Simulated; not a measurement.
CH3BrOSi, SMILES O=C[SiH2]Br: vertical energies of changing the electron count, run with the Python package of the program (0.2.0).

`ip_ch3brosi.py`
```python
'''Removing and adding an electron on CH3BrOSi at fixed geometry.'''

import dft as az


def energy_of(molecule, charge=0, unpaired=0):
    calc = molecule.calculation().basis(gaussian='def2-SVPD').functional('r2scan0')
    if charge:
        calc = calc.charge(charge)
    if unpaired:
        calc = calc.spin('collinear', total=unpaired)
    report = calc.run(threads=1, backend='cpu').report
    if report['published_state_doubts']:
        print('  doubts:', report['published_state_doubts'])
    return report['free_energy_ev']

GEOMETRY = '''
O    -0.71490    0.54110   -1.88890
C    -0.52350   -0.25110   -1.03980
Si    0.26370    0.28810    0.53970
Br    0.64930   -1.48370    1.85740
H    -0.75570   -1.32430   -1.16570
H    -0.52850    1.27920    1.31560
H     1.67080    0.88260    0.33600
'''

system = az.Crystal.molecule()
for line in GEOMETRY.strip().splitlines():
    symbol, *xyz = line.split()
    system = system.atom(symbol, [float(v) for v in xyz])

# delta-SCF style differences, no relaxation
parent = energy_of(system, 0, 0)
cation = energy_of(system, 1, 1)
print(f'E(N)   = {parent:.5f} eV')
print(f'E(N-1) = {cation:.5f} eV  (1 unpaired)')
print(f'vertical ionisation energy {cation - parent:.3f} eV')
anion = energy_of(system, -1, 1)
print(f'E(N+1) = {anion:.5f} eV  (1 unpaired)')
print(f'vertical electron affinity {parent - anion:.3f} eV' + ('' if anion < parent else ' (unbound in this basis)'))
print(f'fundamental gap IP - EA = {cation + anion - 2 * parent:.3f} eV')
```

What does it cost to change the electron count at this fixed geometry?

At this unrelaxed geometry removing an electron costs 9.97 eV and adding one releases 0.45 eV.

What the script printed:

```console
$ python ip_ch3brosi.py
E(N)   = -81040.73011 eV
E(N-1) = -81030.76497 eV  (1 unpaired)
vertical ionisation energy 9.965 eV
E(N+1) = -81041.17778 eV  (1 unpaired)
vertical electron affinity 0.448 eV
fundamental gap IP - EA = 9.517 eV
```

Total energies depend on the basis set; only differences at equal settings carry meaning. The geometry is a force-field or estimated start, not a minimum of this method, and the basis set is short of its limit. All parts are taken at fixed geometry, without zero-point energy. At an unrelaxed start these energies can be a whole eV from those at the minimum, and a small affinity can change sign. Finished in 67 s on 1 thread of Arm Neoverse V1, on a shared host, peak memory 0.55 GiB.
